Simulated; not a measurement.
# PrAs3Au2: one candidate of a structure search, part 4 of 4

The task: take a trial cell of PrAs3Au2 to zero force and stress.

DFT PBE, scalar-relativistic, plane waves, PAW; 4f electrons in the core of a trivalent norm-conserving potential. Earlier steps stand in the parts before.

### Step 5. Changed: structure, spin_polarized true, ecutwfc left out

input.yaml

```yaml
crystal:
  lattice:
    - [5.2663701908, 0.0, 0.0]
    - [-2.6331850954, 4.560810371, 0.0]
    - [0.0, 0.0, 10.1992239494]
  atoms:
    - { symbol: Pr, position: [0.0, 0.0, 0.5] }
    - { symbol: As, position: [0.0, 0.0, 0.0] }
    - { symbol: As, position: [0.0, 0.0, 0.7882852073] }
    - { symbol: As, position: [0.0, 0.0, 0.2117147927] }
    - { symbol: Au, position: [0.3333333333, 0.6666666667, 0.5] }
    - { symbol: Au, position: [0.6666666667, 0.3333333333, 0.5] }
kpoints:
  mp_grid: { grid: [12, 12, 4] }
hamiltonian:
  xc: pbe
  pseudopotentials:
    kind: paw
    paw: { Pr: "pseudopotentials/pbe/nc/lanthanide_3plus/Pr.nc.paw" }
scf:
  occupations: { method: gaussian, width: 0.1 }
output:
  forces: true
  eigenvalues: true
  stress: true
magnetization:
  spin_polarized: true
```

Started as:

```console
dft run input.yaml --threads 1 --pin off --max-ram 2560MiB --backend cpu --events-out ev --progress --plain --runs-dir out
```

What it wrote (excerpt; [...] marks lines left out):

```text
Warning: RAYON_NUM_THREADS=1 ignored (pool sized by the plan → 1); use --threads N
Pr: read from a norm-conserving record beside PAW files; such a site has no one-centre terms, and under a hybrid no exact exchange with its core (scaled_semilocal), whatever hamiltonian.pseudopotentials.frozen_core_exchange says
[...]
Pseudopotentials: kind: paw
Pseudopotential: Pr, nc, valence charge 11, recommended cutoff 653.07327 eV (normal), <dir>
[...]
  atom   3  As     0.00000000    -0.00000000    -0.00494582
  atom   4  As     0.00000000    -0.00000000     0.00494582
  atom   5  Au    -0.00000000     0.00000000     0.00000000
  atom   6  Au     0.00000000     0.00000000     0.00000000
[...]
--- Stress (GPa, compression-positive) ---
       -0.012297       0.000000       0.000000
        0.000000      -0.012297       0.000000
        0.000000       0.000000      -0.013746
  P = ⅓ Tr σ = -0.0128 GPa (-0.128 kbar)
--- Band table (eV; the first three rows and the last of 114) ---
[...]
```

Run time: 3.5 min. Hardware: 1 thread of Intel Xeon at 2.70GHz, shared host; peak memory 2 GiB.

| run | ending | energy change | pressure (GPa) | gap (eV) | force (eV/Å) | cycles | time |
| --- | --- | --- | --- | --- | --- | --- | --- |
| step 4 | converged | 0 | 0.0 | 0.00 | 0.00 | - | 8.1 min |
| variant | converged | 0.0 meV/atom | 0.0 | 0.00 | 0.00 | 16 | 3.5 min |


### Step 6. Outcome

What follows sums up all 4 parts. Changes of volume or cell count from the first structure of part 1.

```
                              quantity                                                                        value
symmetry at the end (tolerance 0.05 Å)                                                 space group P6/mmm (No. 191)
                     conventional cell  a = 5.266 Å, b = 5.266 Å, c = 10.199 Å, α = 90.00°, β = 90.00°, γ = 120.00°
                                volume                                                                40.83 Å³/atom
              energy over the elements                                                                +0.32 eV/atom
                       gap on the mesh                                                                 none (metal)
```

In words: The space group P6/mmm (No. 191) is kept, and the volume per atom grows by 47.5 % from the first guess. The formation energy is positive, so the separate elements lie lower. No finished test with a distortion of lower symmetry is shown, so the end may be a saddle point. The runs treat Au, Pr without spin-orbit coupling. Where forces pass 15 eV/Å atoms stand far too close, the PAW spheres overlap strongly and those numbers are rough. The lanthanide's 4f electrons sit in the core of its potential, so it is trivalent by construction and shows no f bands or moments.

